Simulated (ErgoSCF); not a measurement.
# BHandH/STO-3G run of InH3 (SMILES [H][In]([H])[H])

Aim: the energy change on altering one bond length of InH3 at BHandH/STO-3G, from 2 runs. 

Program for the calculation: ErgoSCF 3.8.

2 further runs of the same task are left out: 2 set aside as unsound or not needed.

**1. The structure to begin with**

InH3: 4 atoms, total charge 0, spin state singlet. SMILES: `[H][In]([H])[H]`. Geometry: a GFN2-xTB relaxation, a rough one for these elements and not checked as a minimum.

Bond lengths: In1–H2 1.719 Å, In1–H3 1.719 Å, In1–H4 1.718 Å. Angles: H2–In1–H3 120.0°, H2–In1–H4 120.1°, H3–In1–H4 119.9°.

**2. The energy at BHandH/STO-3G**

File ergo.in:

```
set_nthreads(1)
molecule_inline Angstrom
In 0.000640 -0.000740 -0.000540
H  1.718930 -0.027790 0.013510
H  -0.834510 1.501400 -0.017780
H  -0.885060 -1.472880 0.004810
EOF
tmpdir = "."
scf.max_number_of_iterations = 150
scf.convergence_threshold = 1e-06
scf.output_mulliken_pop = 1
basis = "STO-3G"
scf.use_diagonalization = 1
run "BHandH"
```

The basis set STO-3G is read from a file made from the Basis Set Exchange's data (not shown).

The run is started by

```bash
$ ergo ergo.in
```

Output (excerpt; [...] marks lines left out):

```text
[...]
INDF Weighted mixed functional:
[...]
INSC Energy   1 =      -5712.59658975716
[...]
INDE E_LUMO =          0.10717963289
[...]
INSC Energy   8 =      -5682.87883829499  ( diff     -0.000000000212822 )
[...]
RESC CONVERGED after   8 iterations.
RESC FINAL ENERGY:      -5682.87883829499
[...]
INSC SCF: dipole_moment_x [atomic units] =       0.00130259
INSC SCF: dipole_moment_y [atomic units] =      -0.00124777
INSC SCF: dipole_moment_z [atomic units] =      -0.00125107
[...]
```

It took 4.8 s on 1 thread of Intel Xeon at 2.50GHz (Skylake/Cascade Lake), shared host.

**3. The distorted shape at the same level**

File input.ego:

```
set_nthreads(1)
molecule_inline Angstrom
In    -0.043669    -0.074386    -0.000272
H      1.674621    -0.101436     0.013778
H     -0.878819     1.427754    -0.017512
H     -0.885060    -1.472880     0.004810
EOF
scf.output_mulliken_pop = 1
basis = "STO-3G"
scf.max_number_of_iterations = 150
tmpdir = "."
scf.use_diagonalization = 1
scf.convergence_threshold = 1e-06
run "BHandH"
```

The basis set STO-3G is read from a file made from the Basis Set Exchange's data (not shown).

The run is started by

```bash
$ ergo input.ego
```

Output (excerpt; [...] marks lines left out):

```text
[...]
INDF Weighted mixed functional:
[...]
INSC Energy   1 =      -5712.71018290346
[...]
INDE E_LUMO =          0.10558286882
[...]
INSC Energy  10 =      -5682.88502959969  ( diff     -0.000000000018190 )
[...]
RESC CONVERGED after  10 iterations.
RESC FINAL ENERGY:      -5682.88502959969
[...]
INSC SCF: dipole_moment_x [atomic units] =      -0.00509225
INSC SCF: dipole_moment_y [atomic units] =      -0.01169104
INSC SCF: dipole_moment_z [atomic units] =      -0.00120770
[...]
```

Run time: 6 s. Hardware: 1 thread of Intel Xeon at 2.50GHz (Skylake/Cascade Lake), shared host.

**4. Outcome**

At BHandH/STO-3G:

| quantity | value |
| --- | --- |
| first shape: total energy | -5682.87884 Eh |
| first shape: dipole moment | 0.01 D |
| distorted shape: total energy | -5682.88503 Eh |
| distorted shape: dipole moment | 0.03 D |
| energy change with the In1–H4 bond shortened from 1.718 to 1.632 Å | -0.168 eV |

In words: With the In1–H4 bond shortened from 1.718 to 1.632 Å the energy falls by 0.17 eV (16.3 kJ/mol). The first shape isn't relaxed at this level, so the change isn't measured from a minimum. The minimal basis adds a large error of its own. Mulliken charges (first shape) run from -0.13 on H3 to +0.40 on In1. Relativity is left out (first shape) although the molecule holds a heavy atom. Relativity is left out (distorted shape) although the molecule holds a heavy atom.
